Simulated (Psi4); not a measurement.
# PBE0/cc-pVDZ run of AlNH3OF (SMILES [NH2][Al]([OH])[F]), part 2 of 2

Psi4 1.11. Earlier steps stand in the parts before.

**3. The distorted shape, same level**

job.json

```json
{
 "schema_name": "qcschema_input",
 "schema_version": 1,
 "molecule": {
  "schema_name": "qcschema_molecule",
  "schema_version": 2,
  "symbols": ["N", "Al", "O", "F", "H", "H", "H"],
  "geometry": [-0.4348411, 2.42722471, -1.00006196, 0.39002435, -0.51470093, 0.28986509, 3.22782608, -1.22183644, 1.55069036, -2.39163738, -3.44326997, 0.27684488, -2.14201968, 2.811595, -1.74518097, 0.69786074, 3.9493991, -1.10569765, 4.62017628, -0.08195364, 1.66501879],
  "molecular_charge": 0,
  "molecular_multiplicity": 1,
  "fix_symmetry": "c1"
 },
 "driver": "energy",
 "model": {
  "method": "pbe0",
  "basis": "cc-pVDZ"
 },
 "keywords": {
  "reference": "rks",
  "puream": true,
  "e_convergence": 1e-09,
  "d_convergence": 1e-08,
  "scf_type": "pk",
  "dft_radial_points": 99,
  "dft_spherical_points": 590,
  "scf_properties": ["DIPOLE", "QUADRUPOLE", "MULLIKEN_CHARGES"]
 }
}
```

Launch:

```
$ psi4 --qcschema job.json -n 1 --memory 2200MB
```

stdout:

```text
Psi4 1.11 release

   => Loading Basis Set <=

    Name: CC-PVDZ
    Role: ORBITAL
    Keyword: BASIS

         ---------------------------------------------------------
                                   SCF
                              RKS Reference
                        1 Threads,   2098 MiB Core
         ---------------------------------------------------------

  ==> Geometry <==

    Molecular point group: c1
    Full point group: C1

    Geometry (in Bohr), charge = 0, multiplicity = 1:

       Center              X                  Y                   Z               Mass
    ------------   -----------------  -----------------  -----------------  -----------------
         N           -0.609859835699     3.163000382454    -1.287204899707    14.003074004430
         AL           0.215005614301     0.221074742454     0.002722150293    26.981538530000
         O            3.052807344301    -0.486060767546     1.263547420293    15.994914619570
         F           -2.566656115699    -2.707494297546    -0.010298059707    18.998403162730
         H           -2.317038415699     3.547370672454    -2.032323909707     1.007825032230
         H            0.522842004301     4.685174772454    -1.392840589707     1.007825032230
         H            4.445157544301     0.653822032454     1.377875850293     1.007825032230

  Running in c1 symmetry.

  Rotational constants: A =      0.20774  B =      0.15320  C =      0.08817 [cm^-1]
  Rotational constants: A =   6227.78348  B =   4592.70619  C =   2643.35358 [MHz]
  Nuclear repulsion =  148.353462200496153

  Charge       = 0
  Multiplicity = 1
  Electrons    = 40
  Nalpha       = 20
  Nbeta        = 20

  ==> Algorithm <==

  SCF Algorithm Type is PK.
  DIIS enabled.
  MOM disabled.
  Fractional occupation disabled.
  Guess Type is SAD.
  Energy threshold   = 1.00e-09
  Density threshold  = 1.00e-08
  Integral threshold = 1.00e-12

  ==> Primary Basis <==

  Basis Set: CC-PVDZ
    Blend: CC-PVDZ
    Number of shells: 35
    Number of basis functions: 75
    Number of Cartesian functions: 79
    Spherical Harmonics?: true
    Max angular momentum: 2

  ==> DFT Potential <==

   => LibXC <=

    Version 7.1.2

   => Composite Functional: PBE0 <=

    PBE0 Hyb-GGA Exchange-Correlation Functional

    Deriv               =              1
    GGA                 =           TRUE
    Meta                =          FALSE

    Exchange Hybrid     =           TRUE
    MP2 Hybrid          =          FALSE

   => Exchange Functionals <=

    0.7500   Perdew, Burke & Ernzerhof

   => Exact (HF) Exchange <=

    0.2500               HF

   => Correlation Functionals <=

    1.0000   Perdew, Burke & Ernzerhof

   => LibXC Density Thresholds  <==

    XC_HYB_GGA_XC_PBEH:  1.00E-15

   => Molecular Quadrature <=

    Radial Scheme          =       TREUTLER
    Pruning Scheme         =           NONE
    Nuclear Scheme         =       TREUTLER

    Blocking Scheme        =         OCTREE
    BS radius alpha        =              1
    Pruning alpha          =              1
    Radial Points          =             99
    Spherical Points       =            590
    Total Points           =         391891
    Total Blocks           =           2825
    Max Points             =            256
    Max Functions          =             75
    Weights Tolerance      =       1.00E-15

  ==> Integral Setup <==

  Using in-core PK algorithm.
   Calculation information:
      Number of atoms:                   7
      Number of AO shells:              35
      Number of primitives:            131
      Number of atomic orbitals:        79
      Number of basis functions:        75

      Integral cutoff                 1.00e-12
      Number of threads:                 1

  Performing in-core PK
  Using 8125350 doubles for integral storage.
  We computed 178660 shell quartets total.
  Whereas there are 198765 unique shell quartets.

  ==> DiskJK: Disk-Based J/K Matrices <==

    J tasked:                  Yes
    K tasked:                  Yes
    wK tasked:                  No
    Memory [MiB]:              931
    Schwarz Cutoff:          1E-12

  Cached 100.0% of DFT collocation blocks in 0.627 [GiB].

  Minimum eigenvalue in the overlap matrix is 1.6354139506E-02.
  Reciprocal condition number of the overlap matrix is 3.6203171540E-03.
    Using symmetric orthogonalization.

  ==> Pre-Iterations <==

  SCF Guess: Superposition of Atomic Densities via on-the-fly atomic UHF (no occupation information).

   -------------------------
    Irrep   Nso     Nmo
   -------------------------
     A         75      75
   -------------------------
    Total      75      75
   -------------------------

  ==> Iterations <==

                        Total Energy        Delta E     RMS |[F,P]|

   @RKS iter SAD:  -472.76487315840194   -4.72765e+02   0.00000e+00
   @RKS iter   1:  -473.34244612433804   -5.77573e-01   1.43250e-02 DIIS/ADIIS
   @RKS iter   2:  -472.69479461734096    6.47652e-01   2.16547e-02 DIIS/ADIIS
   @RKS iter   3:  -473.79441213431630   -1.09962e+00   2.10950e-03 DIIS/ADIIS
   @RKS iter   4:  -473.80065796331877   -6.24583e-03   1.38215e-03 DIIS/ADIIS
   @RKS iter   5:  -473.80462523982095   -3.96728e-03   1.70771e-04 DIIS/ADIIS
   @RKS iter   6:  -473.80469757540686   -7.23356e-05   5.00640e-05 DIIS
   @RKS iter   7:  -473.80470226914025   -4.69373e-06   2.39112e-05 DIIS
   @RKS iter   8:  -473.80470348965974   -1.22052e-06   1.34975e-06 DIIS
   @RKS iter   9:  -473.80470349416021   -4.50046e-09   1.21832e-07 DIIS
   @RKS iter  10:  -473.80470349422603   -6.58247e-11   2.91621e-08 DIIS
   @RKS iter  11:  -473.80470349423001   -3.97904e-12   4.98121e-09 DIIS
  Energy and wave function converged.

  ==> Post-Iterations <==

   Electrons on quadrature grid:
      Ntotal   =   40.0000009547 ; deviation = 9.547e-07

    Orbital Energies [Eh]
    ---------------------

    Doubly Occupied:

       1A    -56.231711     2A    -24.676912     3A    -19.219379
       4A    -14.388771     5A     -4.239875     6A     -2.772635
       7A     -2.768818     8A     -2.768131     9A     -1.063660
      10A     -1.019324    11A     -0.872254    12A     -0.538140
      13A     -0.511441    14A     -0.459486    15A     -0.364237
      16A     -0.355555    17A     -0.352948    18A     -0.318299
      19A     -0.317213    20A     -0.291298

    Virtual:

      21A     -0.040986    22A      0.015657    23A      0.053738
      24A      0.067931    25A      0.119577    26A      0.133176
      27A      0.157445    28A      0.223352    29A      0.235487
      30A      0.298427    31A      0.313175    32A      0.318893
      33A      0.369785    34A      0.378525    35A      0.549085
      36A      0.568696    37A      0.628460    38A      0.700326
      39A      0.740621    40A      0.806358    41A      0.888600
      42A      0.963190    43A      1.021099    44A      1.088582
      45A      1.152157    46A      1.242633    47A      1.252236
      48A      1.308407    49A      1.371326    50A      1.384991
      51A      1.411953    52A      1.454421    53A      1.496928
      54A      1.663806    55A      1.775257    56A      1.918501
      57A      2.009458    58A      2.067974    59A      2.110111
      60A      2.122716    61A      2.162505    62A      2.239407
      63A      2.412177    64A      2.647797    65A      2.746603
      66A      2.783493    67A      2.922123    68A      2.937606
      69A      2.983586    70A      3.659493    71A      3.694002
      72A      3.694886    73A      3.696786    74A      3.731726
      75A      3.750729

    Final Occupation by Irrep:
              A
    DOCC [    20 ]
    NA   [    20 ]
    NB   [    20 ]

  @RKS Final Energy:  -473.80470349423001

   => Energetics <=

    Nuclear Repulsion Energy =            148.3534622004961534
    One-Electron Energy =                -952.7562265778987012
    Two-Electron Energy =                 365.0449020182670097
    DFT Exchange-Correlation Energy =     -34.4468411350945090
    Empirical Dispersion Energy =           0.0000000000000000
    VV10 Nonlocal Energy =                  0.0000000000000000
    Total Energy =                       -473.8047034942300115

Computation Completed

Properties will be evaluated at   0.000000,   0.000000,   0.000000 [a0]

Properties computed using the SCF density matrix

 Multipole Moments:

 ------------------------------------------------------------------------------------
     Multipole            Electronic (a.u.)      Nuclear  (a.u.)        Total (a.u.)
 ------------------------------------------------------------------------------------

 L = 1.  Multiply by 2.5417464519 to convert [e a0] to [Debye]
 Dipole X            :         -1.5809201            2.4995690            0.9186489
 Dipole Y            :         -3.8199565            5.6454070            1.8254505
 Dipole Z            :          0.7202926           -1.0066382           -0.2863456
 Magnitude           :                                                    2.0635356

 L = 2.  Multiply by 1.3450342976 to convert [e a0^2] to [Debye ang]
 Quadrupole XX       :       -182.9100431          162.4524899          -20.4575533
 Quadrupole XY       :        -35.9364173           34.9236279           -1.0127894
 Quadrupole XZ       :        -46.3531596           46.7051418            0.3519822
 Quadrupole YY       :       -194.7963455          173.4943160          -21.3020296
 Quadrupole YZ       :         45.8954340          -45.9887552           -0.0933212
 Quadrupole ZZ       :        -52.6784585           32.3406299          -20.3378287
 Traceless XX        :        -39.4484274           39.6900113            0.2415839
 Traceless YY        :        -51.3347298           50.7318374           -0.6028924
 Traceless ZZ        :         90.7831572          -90.4218487            0.3613085

 ------------------------------------------------------------------------------------
  Mulliken Charges: (a.u.)
   Center  Symbol    Alpha    Beta     Spin     Total
       1     N     3.66309  3.66309  0.00000 -0.32618
       2    AL     6.10174  6.10174  0.00000  0.79652
       3     O     4.21330  4.21330  0.00000 -0.42659
       4     F     4.72504  4.72504  0.00000 -0.45008
       5     H     0.43862  0.43862  0.00000  0.12276
       6     H     0.44483  0.44483  0.00000  0.11034
       7     H     0.41338  0.41338  0.00000  0.17324

   Total alpha = 20.00000, Total beta = 20.00000, Total charge =  0.00000

	total time  =         23 seconds =       0.38 minutes

    Psi4 run time: 0:00:22.96
```

The result, in JSON:

```text
{
 "driver": "energy",
 "model": {
  "method": "pbe0",
  "basis": "cc-pVDZ"
 },
 "success": true,
 "return_result": -473.80470349423,
 "properties": {
  "calcinfo_nbasis": 75,
  "calcinfo_nmo": 75,
  "calcinfo_nalpha": 20,
  "calcinfo_nbeta": 20,
  "calcinfo_natom": 7,
  "nuclear_repulsion_energy": 148.35346220049615,
  "return_energy": -473.80470349423,
  "scf_one_electron_energy": -952.7562265778987,
  "scf_two_electron_energy": 365.044902018267,
  "scf_xc_energy": -34.44684113509451,
  "scf_dipole_moment": [0.9186489036715031, 1.8254504734933352, -0.2863455664190986],
  "scf_total_energy": -473.80470349423,
  "scf_iterations": 11
 }
}
```

Wall time 26 s (1 thread of AMD EPYC 7R43 (Zen 3), shared host); peak memory 1 GiB.

**4. Results**

What follows sums up all 2 parts.

At PBE0/cc-pVDZ:

| quantity | value |
| --- | --- |
| first shape: total energy | -473.85981 Eh |
| first shape: dipole moment | 3.60 D |
| first shape: HOMO energy | -7.47 eV |
| first shape: LUMO energy | -0.09 eV |
| first shape: HOMO–LUMO gap | 7.38 eV |
| distorted shape: total energy | -473.80470 Eh |
| distorted shape: dipole moment | 5.24 D |
| distorted shape: HOMO energy | -7.93 eV |
| distorted shape: LUMO energy | -1.12 eV |
| distorted shape: HOMO–LUMO gap | 6.81 eV |
| energy change with the Al2–F4 bond stretched from 1.644 to 2.137 Å | 1.499 eV |

In words: With the Al2–F4 bond stretched from 1.644 to 2.137 Å the energy rises by 1.50 eV (35 kcal/mol). The first shape isn't relaxed at this level, so the change isn't measured from a minimum. Mulliken charges (distorted shape) run from -0.45 on F4 to +0.80 on Al2; they depend strongly on the basis.
